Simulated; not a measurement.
**Ga2AsN: phonon spectrum**

This session takes Ga2AsN and sets out to test dynamical stability over the zone.

Method: DFT PBEsol, scalar-relativistic, plane waves, PAW.

3 further runs of the same task are left out: 3 set aside as unsound or not needed.

**1. The structure to begin with**

It takes space group P3m1 (No. 156, trigonal). The conventional cell has a = 3.567 Å, b = 3.567 Å, c = 6.029 Å, α = 90.00°, β = 90.00°, γ = 120.00°. Ga (site symmetry 3m) is surrounded by 3 N at 2.12 Å and 1 As at 2.46 Å. Ga (site symmetry 3m) is surrounded by 1 N at 1.95 Å and 3 As at 2.34 Å. Around As (site symmetry 3m) lie 4 Ga at 2.34 to 2.46 Å. Around N (site symmetry 3m) lie 4 Ga at 1.95 to 2.12 Å.

Structure file:

```cif
data_structure
_symmetry_space_group_name_H-M 'P 1'
_symmetry_Int_Tables_number 1
_cell_length_a 3.5670
_cell_length_b 3.5670
_cell_length_c 6.0292
_cell_angle_alpha 90.000
_cell_angle_beta 90.000
_cell_angle_gamma 120.000
_cell_volume 66.43
loop_
_atom_site_label
_atom_site_type_symbol
_atom_site_fract_x
_atom_site_fract_y
_atom_site_fract_z
_atom_site_occupancy
Ga1 Ga 0.33333 0.66667 0.95715 1
Ga2 Ga 0.66667 0.33333 0.55089 1
As1 As 0.33333 0.66667 0.36588 1
N1 N 0.66667 0.33333 0.87408 1
```

The cell was made up by rule, so the compound may not exist in this form.

This cell was relaxed beforehand with the same method: volume 16.61 Å³/atom, gap on the mesh none (metal).

It is a trial structure (swap of As by N on half of its sites in GaAs), so another structure or a mixture of phases may lie lower.

**2. Phonons on a q mesh**

Contents of input.yaml:

```yaml
crystal:
  lattice:
    - [3.5669540152, 0.0, 0.0]
    - [-1.7834770076, 3.0890727913, 0.0]
    - [0.0, 0.0, 6.029205094]
  atoms:
    - { symbol: Ga, position: [0.3333333333, 0.6666666667, 0.9571465488] }
    - { symbol: Ga, position: [0.6666666667, 0.3333333333, 0.5508915786] }
    - { symbol: As, position: [0.3333333333, 0.6666666667, 0.3658770544] }
    - { symbol: "N", position: [0.6666666667, 0.3333333333, 0.8740848183] }
basis:
  ecutwfc: 420
kpoints:
  mp_grid: { grid: [12, 12, 8] }
hamiltonian:
  xc: pbesol
scf:
  occupations: { method: fermi_dirac, width: 0.15 }
output:
  eigenvalues: true
phonons:
  method: dfpt
  eigenvectors: true
  qmesh: [3, 3, 2]
  temperatures: { t_max: 1000, t_step: 100 }
  qpath:
    path:
      - [[0.0, 0.0, 0.0], [0.5, 0.0, 0.0], [0.33333333, 0.33333333, 0.0], [0.0, 0.0, 0.0], [0.0, 0.0, 0.5], [0.5, 0.0, 0.5], [0.33333333, 0.33333333, 0.5], [0.0, 0.0, 0.5]]
      - [[0.5, 0.0, 0.5], [0.5, 0.0, 0.0]]
      - [[0.33333333, 0.33333333, 0.5], [0.33333333, 0.33333333, 0.0]]
    npoints: 8
```

Launch:

```sh
> dft run input.yaml --threads 4 --pin off --max-ram 12288MiB --backend cpu --events-out ev --progress --plain --runs-dir out
```

Output:

```text
Warning: phonons: the dynamical matrix that this run interpolates holds no multipole term above the dipole-dipole one, and a site of this crystal is no centre of inversion, so its interpolated transverse optical and acoustic branches and sound speeds can stay off near Gamma, and the density of states and the thermodynamics with them. What a run solves at a wave vector of phonons.qpoints, Gamma apart, where the deck admits one, is free of this, and under fd what a larger phonons.supercell samples
Warning: RAYON_NUM_THREADS=4 ignored (pool sized by the plan → 4); use --threads N
band count auto-derived: 29 (N_el = 46.0; filled up to band 23; 28 by the electrons, moments and atoms)
Engine: dft, x86_64-unknown-linux-gnu
Pseudopotentials: kind: paw
Pseudopotential: Ga, paw, valence charge 13, recommended cutoff 420 eV (normal), Ga.paw
Pseudopotential: As, paw, valence charge 15, recommended cutoff 420 eV (normal), As.paw
Pseudopotential: N, paw, valence charge 5, recommended cutoff 420 eV (normal), N.paw
Functional definition: PBEsol
  exchange = pbesol_x
  correlation = pbesol_c
Crystal: 4 atoms, lattice volume = 66.433 Å³
Basis set: ecut = 420 eV, 1287 PW (Γ), exchange–correlation on 48×48×90 points (8 copies of the dense FFT grid, shifted against one another)
Bands: 29, of which v1, the nominal top of the filled ones, is band 23 counted from 1 (22 counted from 0)
Symmetry: 6 space group operations
k-points: 131 of 1152 (time reversal used)
Non-local potential: Ga, projectors of the file, l = 0: 2, l = 1: 2, l = 2: 3, l = 3: 1
Non-local potential: As, projectors of the file, l = 0: 2, l = 1: 2, l = 2: 3, l = 3: 1
Non-local potential: N, projectors of the file, l = 0: 2, l = 1: 2, l = 2: 1
PAW form: soft (Blöchl's): semilocal exchange-correlation on the pseudo side does not see the compensation charge
PAW frozen core: Ga, regenerated for the run's functional, and the local potential with it (the file was generated under x = pbe(κ = 0.804, μ = 0.2195149727645171), c = pbe(β = 0.06672455060314922))
PAW frozen core: As, regenerated for the run's functional, and the local potential with it (the file was generated under x = pbe(κ = 0.804, μ = 0.2195149727645171), c = pbe(β = 0.06672455060314922))
PAW frozen core: N, regenerated for the run's functional, and the local potential with it (the file was generated under x = pbe(κ = 0.804, μ = 0.2195149727645171), c = pbe(β = 0.06672455060314922))
PAW one-centre angular grid: Ga, 590 points (default); XC on 64 Gauss nodes
PAW one-centre angular grid: As, 590 points (default); XC on 64 Gauss nodes
PAW one-centre angular grid: N, 110 points (default); XC on 64 Gauss nodes
Initial density: superposition of atomic densities (neutral atoms: chi_scale 0, normalization atom), corrected by the library's trained network
Initial wavefunctions: pseudopotential atomic-orbital guess
Functional: x = pbesol(κ = 0.804, μ = 0.12345679012345678), c = pbesol(β = 0.046)
SCF iter   1: F=—  HF=-12678.307278 eV  |F-HF|=—  |Δ(HF+E_count)|=         —  Δρ=1.07e-2  dr2=9.71e-2  ethr=1.77e-3  ⟨swp⟩=5.1  Hψ=16684  notcnv=0
preconditioner: auto → LDOS  [metal: Δε(μ)=0.063 eV  Ē_g=15.561 eV  σ=0.150 eV  W_gap=0.10  n_scr=22 (ndim 8)  ℏωp=27.3 eV  f_vac=0.029  D(μ)=0.50/eV (n_scr^D=2)  β→1.0]
SCF iter   2: F=—  HF=-12678.313050 eV  |F-HF|=—  |Δ(HF+E_count)|=   5.77e-3  Δρ=1.24e-2  dr2=1.18e-1  ethr=2.11e-4  ⟨swp⟩=2.0  Hψ=7986  notcnv=0
SCF iter   3: F=—  HF=-12678.286495 eV  |F-HF|=—  |Δ(HF+E_count)|=   2.66e-2  Δρ=1.15e-3  dr2=9.85e-4  ethr=2.11e-4  ⟨swp⟩=2.0  Hψ=5093  notcnv=0
SCF iter   4: F=—  HF=-12678.286304 eV  |F-HF|=—  |Δ(HF+E_count)|=   1.92e-4  Δρ=1.68e-4  dr2=6.12e-5  ethr=2.14e-6  ⟨swp⟩=2.0  Hψ=4688  notcnv=0
SCF iter   5: F=—  HF=-12678.286289 eV  |F-HF|=—  |Δ(HF+E_count)|=   1.48e-5  Δρ=4.73e-5  dr2=1.70e-6  ethr=1.33e-7  ⟨swp⟩=2.1  Hψ=5812  notcnv=0
SCF iter   6: F=—  HF=-12678.286290 eV  |F-HF|=—  |Δ(HF+E_count)|=   8.32e-7  Δρ=8.92e-6  dr2=6.06e-8  ethr=3.69e-9  ⟨swp⟩=2.0  Hψ=6078  notcnv=0
SCF iter   7: F=—  HF=-12678.286290 eV  |F-HF|=—  |Δ(HF+E_count)|=   1.78e-9  Δρ=2.61e-6  dr2=2.46e-9  ethr=1.32e-10  ⟨swp⟩=2.0  Hψ=6822  notcnv=0
SCF iter   8: F=—  HF=-12678.286290 eV  |F-HF|=—  |Δ(HF+E_count)|=  3.64e-12  Δρ=9.26e-7  dr2=2.85e-10  ethr=5.36e-12  ⟨swp⟩=2.0  Hψ=6161  notcnv=0
SCF iter   9: F=—  HF=-12678.286290 eV  |F-HF|=—  |Δ(HF+E_count)|=  2.00e-11  Δρ=2.85e-7  dr2=2.91e-11  ethr=1.00e-12  ⟨swp⟩=2.0  Hψ=6759  notcnv=0
SCF iter  10: F=-12678.286290 eV  HF=-12678.286290 eV  |F-HF|=1.82e-12  |Δ(HF+E_count)|=  3.09e-11  Δρ=7.85e-8  dr2=2.61e-12  ethr=1.00e-12  ⟨swp⟩=5.0  Hψ=16488  notcnv=0
SCF 1 converged in 10 iterations: F = -12678.286290 eV  dr2 = 2.61e-12
Initial density: read from a saved state, or passed on in memory by an earlier SCF of this step, an earlier step, the calling program or the single point that the run made first
iter 1 solved again at ethr=1.21e-8 eV; its pass at ethr=3.10e-3 eV (dr2=5.55e-6 eV) is discarded
SCF iter   1: F=—  HF=-12678.286289 eV  |F-HF|=—  |Δ(HF+E_count)|=         —  Δρ=2.16e-7  dr2=3.02e-11  ethr=1.21e-8  ⟨swp⟩=2.5  Hψ=25202  notcnv=0
eigensolver tolerance schedule: the retry pair's looser diagonalisation over-reported the residual by 184048.23 of it (diagonalisation noise at 2.53 of the residual, at the tolerance the schedule requests for it); recorded, not acted on — ethr = c·dr2/N_el stays at c = 1.0e-1
preconditioner: auto → LDOS  [metal: Δε(μ)=0.089 eV  Ē_g=15.583 eV  σ=0.150 eV  W_gap=0.15  n_scr=22 (ndim 8)  ℏωp=27.3 eV  f_vac=0.028  D(μ)=0.52/eV (n_scr^D=2)  β→1.0]
SCF iter   2: F=—  HF=-12678.286290 eV  |F-HF|=—  |Δ(HF+E_count)|=   1.86e-7  Δρ=2.85e-7  dr2=8.14e-11  ethr=1.00e-12  ⟨swp⟩=3.0  Hψ=8882  notcnv=0
SCF iter   3: F=—  HF=-12678.286290 eV  |F-HF|=—  |Δ(HF+E_count)|=  7.82e-11  Δρ=1.23e-7  dr2=8.80e-12  ethr=1.00e-12  ⟨swp⟩=2.2  Hψ=12084  notcnv=0
SCF iter   4: F=-12678.286290 eV  HF=-12678.286290 eV  |F-HF|=9.09e-12  |Δ(HF+E_count)|=  1.82e-12  Δρ=7.62e-8  dr2=4.52e-12  ethr=1.00e-12  ⟨swp⟩=3.0  Hψ=7717  notcnv=0
SCF 2 converged in 4 iterations: F = -12678.286290 eV  dr2 = 4.52e-12
phonons: the bands overlap, so this run is a metal and interpolates without the dipole-dipole term. If the crystal is really an insulator or semiconductor, its LO-TO splitting is missing
NSCF: frozen V_eff on 131 k-points
NSCF: frozen V_eff on 320 k-points
DFPT response loops at q = (0, 0, 0) (fractional): preconditioner auto → Kerker (q_TF=auto, 2.566 Å⁻¹) (partly filled bands, converged f_vac=0.028); β = 1.00, the filter's whole step (`scf.mixing.beta` (0.50) is not read by the response loops under this deck's `scf.mixing.preconditioner`; to damp them name `kerker` or `kerker_dos`, under which they read `scf.mixing.beta`, and type it under 1.00, their step now; both keys bind the ground state too); Broyden in place of MSR1
NSCF: frozen V_eff on 640 k-points
DFPT response loops at q = (0, 0, -0.5) (fractional): mixed as the last ones told, above
NSCF: frozen V_eff on 1248 k-points
DFPT response loops at q = (0, 0.3333333333333333, 0) (fractional): mixed as the last ones told, above
NSCF: frozen V_eff on 1248 k-points
DFPT response loops at q = (0, 0.3333333333333333, -0.5) (fractional): mixed as the last ones told, above
NSCF: frozen V_eff on 1176 k-points
DFPT response loops at q = (0.3333333333333333, 0.3333333333333333, 0) (fractional): mixed as the last ones told, above
NSCF: frozen V_eff on 1176 k-points
DFPT response loops at q = (0.3333333333333333, 0.3333333333333333, -0.5) (fractional): mixed as the last ones told, above
SCF converged after 10 iterations
Free energy (F): -12678.286290 eV
Harris-Foulkes:  -12678.286290 eV  (|F-HF|=1.82e-12)
Internal energy: -12678.245464 eV  (E = F + TS)
E sigma→0 (E₀):  -12678.265877 eV
Entropy (-TS):   -0.040826 eV (-10.206 meV/atom)
Fermi energy:    9.892833 eV
--- Per-component energies (eV) ---
  E_band       = -313.651324
  E_kinetic    = 463.317435
  E_local      = -5830.129386  (includes V_loc(G=0)·N_el)
  E_nonlocal   = 232.507015
  E_hartree    = 2853.662342
  E_xc         = -274.631068
  E_vxc        = -270.818577  (∫ρ·V_xc dr)
  E_paw        = -5817.379899  (= ΣΔE_a)
  E_vpaw       = -615.852355  (= ΣTr[D̂ρ^β])
  E_aug_tail   = -0.000157  (compensation charges beyond the density's cutoff)
  E_ewald      = -4308.312228
  E_core_change = 2.720483  (= ΣΔE_core)
  E_smearing   = -0.040826  (= −TS)
  E_closure    = -0.000000  (closes the sum)
  Σ components = -12678.286290   (vs F -12678.286290, Δ=0.00e0)
--- Band table (eV; the first three rows and the last of 131) ---
  k-point 0: bands = ["-25.5573", "-25.5507", "-25.5507", "-25.5236", "-25.5236", "-6.6757", "-5.7902", "-5.7902", "-5.7358", "-5.7118", "-5.7118", "-5.3012", "-5.3012", "-5.1718", "-5.1718", "-5.0346", "-2.8303", "1.8414", "6.8219", "6.8219", "7.9502", "8.1876", "10.3405", "10.3405", "13.0622", "14.8200", "14.8200", "15.2252", "16.7191"]
  k-point 1: bands = ["-25.5573", "-25.5507", "-25.5507", "-25.5236", "-25.5236", "-6.6723", "-5.7902", "-5.7902", "-5.7274", "-5.7120", "-5.7120", "-5.3011", "-5.3011", "-5.1719", "-5.1719", "-5.0165", "-2.9290", "2.0469", "6.8290", "6.8290", "7.2204", "8.7982", "10.3229", "10.3229", "13.1377", "14.7923", "14.8548", "14.8548", "16.5843"]
  k-point 2: bands = ["-25.5573", "-25.5507", "-25.5507", "-25.5236", "-25.5236", "-6.6643", "-5.7902", "-5.7902", "-5.7122", "-5.7122", "-5.7074", "-5.3008", "-5.3008", "-5.1721", "-5.1721", "-4.9651", "-3.1599", "2.6017", "6.2966", "6.8465", "6.8465", "9.3736", "10.2804", "10.2804", "13.2992", "14.1024", "14.9619", "14.9619", "16.2662"]
  k-point 130: bands = ["-25.5538", "-25.5519", "-25.5514", "-25.5208", "-25.5205", "-6.5582", "-5.8198", "-5.7710", "-5.7321", "-5.6794", "-5.4459", "-5.3738", "-5.2603", "-5.2046", "-5.2030", "-3.8412", "-0.7408", "2.1049", "2.6654", "4.2609", "5.3954", "6.4684", "7.6946", "11.8931", "12.1574", "12.9894", "14.0094", "15.5203", "18.0385"]
--- Phonons (Γ-DFPT): 8 representative perturbations + reference (Σ response iterations 27) ---
  ASR residual: 3.548e-4 → 0.000e0 eV/Å²; symmetrization residual: 2.075e-5 eV/Å²
  ASR residual per site (eV/Å²): 5.84e-5 5.40e-5 3.84e-5 3.55e-4
  Γ frequencies (cm⁻¹): 0.00 0.00 0.00 73.41 73.41 224.16 267.64 267.64 275.36 343.66 343.66 551.42
--- Phonons (arbitrary-q DFPT): 6 irreducible q on the 3×3×2 mesh ---
  q = [0.0000, 0.0000, 0.0000] (star 1, of the zone-centre solve; hermiticity 2.41e-6, symmetrization 6.84e-12): -0.00 0.00 0.00 73.41 73.41 224.16 267.64 267.64 275.36 343.66 343.66 551.42
  q = [0.0000, 0.0000, -0.5000] (star 1, 8 solved perturbations in 1804 linear systems a pass and spin channel, the states on 320 of 1152 k-point pairs; hermiticity 2.91e-7, symmetrization 1.62e-12): 47.05 47.05 76.94 76.94 146.57 153.07 266.27 266.27 298.11 345.10 345.10 585.53
  q = [0.0000, 0.3333, 0.0000] (star 6, 12 solved perturbations on 624 of 1152 k-point pairs; hermiticity 3.91e-7, symmetrization 3.87e-8): 52.80 89.89 112.11 126.56 165.28 207.85 269.11 283.55 284.75 348.57 407.55 560.20
  q = [0.0000, 0.3333, -0.5000] (star 6, 12 solved perturbations on 624 of 1152 k-point pairs; hermiticity 3.75e-7, symmetrization 6.62e-8): 60.73 85.34 113.31 115.10 179.90 208.68 277.44 280.62 288.82 353.35 403.87 563.21
  q = [0.3333, 0.3333, 0.0000] (star 2, 8 solved perturbations in 3200 linear systems a pass and spin channel, the states on 588 of 1152 k-point pairs; hermiticity 4.11e-5, symmetrization 7.93e-6): 103.16 121.34 124.18 148.57 185.56 188.39 270.30 274.81 303.47 371.85 410.47 564.40
  q = [0.3333, 0.3333, -0.5000] (star 2, 8 solved perturbations in 3200 linear systems a pass and spin channel, the states on 588 of 1152 k-point pairs; hermiticity 3.48e-5, symmetrization 6.40e-6): 82.78 93.45 105.50 147.93 202.20 229.56 271.57 274.94 299.18 359.95 415.36 551.24
  sum rule: each row above includes the acoustic sum rule's correction from the zone centre's row sums; it moved no ω² by more than (2.62 cm⁻¹)²
  mesh force constants: q→R imaginary residual 1.09e-16; ASR residual 3.548e-4 → 0.000e0 eV/Å²; symmetrization residual 1.599e-14 eV/Å²
  interpolated dispersion: 75 rows × 12 modes
  density of states and harmonic sums: on the 21×21×10 q-mesh, interpolated from the force constants of a 3×3×2 supercell (no non-analytic term)
  largest difference from the sums on the solved wave vectors: F 3.80e-2 eV, S 5.23e-5 and C_V 1.43e-5 eV/K
  zero-point energy: 0.180592 eV/cell   skipped modes (ω ≤ 0): 3   left out of the sums: 5.67e-5 of the cell's modes: C_V's classical limit lies that fraction below 3 k_B per atom; for a crystal, a wire or a layer, F and S can be off by more, and a phonons.interpolated_qmesh denser along its periods is the remedy for the sampling
```

Run time: 21 min. Hardware: 4 threads of Intel Xeon Platinum 8259CL at 2.50GHz (Skylake/Cascade Lake), shared host; peak memory 3.3 GiB.

Frequencies at the path's corners, from the force constants of the 3×3×2 mesh (cm⁻¹):

```
point                                      frequencies
    M   56 116 121 128 195 204 272 288 290 350 421 563
    K  103 121 124 149 186 188 270 275 304 372 410 564
    A      47 47 77 77 147 153 266 266 298 345 345 586
    L    63 87 113 122 201 226 276 285 293 355 416 555
    H    83 93 106 148 202 230 272 275 299 360 415 551
```

Phonon density of states in bins of 20 cm⁻¹:

(bin centre (cm⁻¹), share of modes (%)): (10, 0.1), (30, 0.6), (50, 3.3), (70, 6.1), (90, 7.8), (110, 9.7), (130, 6.7), (150, 1.9), (170, 1.8), (190, 4.8), (210, 6.4), (230, 0.9), (250, 0.0), (270, 13.2), (290, 11.4), (310, 0.4), (330, 0.0), (350, 7.6), (370, 2.1), (390, 1.5), (410, 5.4), (430, 0.0), (450, 0.0), (470, 0.0), (490, 0.0), (510, 0.0), (530, 0.0), (550, 3.2), (570, 5.0), (590, 0.1)

Harmonic thermodynamics from phthermo.tsv, per atom:

```tsv
T (K)	F_vib (meV)	S (k_B)	C_V (k_B)
0	45.1	0.00	0.00
100	41.8	1.04	1.43
200	27.0	2.34	2.28
300	2.4	3.34	2.62
400	-29.9	4.11	2.77
500	-68.1	4.74	2.85
600	-111.3	5.26	2.89
700	-158.6	5.71	2.92
800	-209.5	6.10	2.94
900	-263.6	6.45	2.95
1000	-320.6	6.76	2.96
```

**3. What came out**

```
                       quantity                   value
highest frequency on the q mesh                586 cm⁻¹
              zero-point energy           45.1 meV/atom
             S and C_V at 300 K  3.34 and 2.62 k_B/atom
```

In words: On the 3×3×2 q mesh all modes are real. At 300 K the heat capacity has reached 87 % of the Dulong–Petit value. For a metal these values are sensitive to the k mesh.
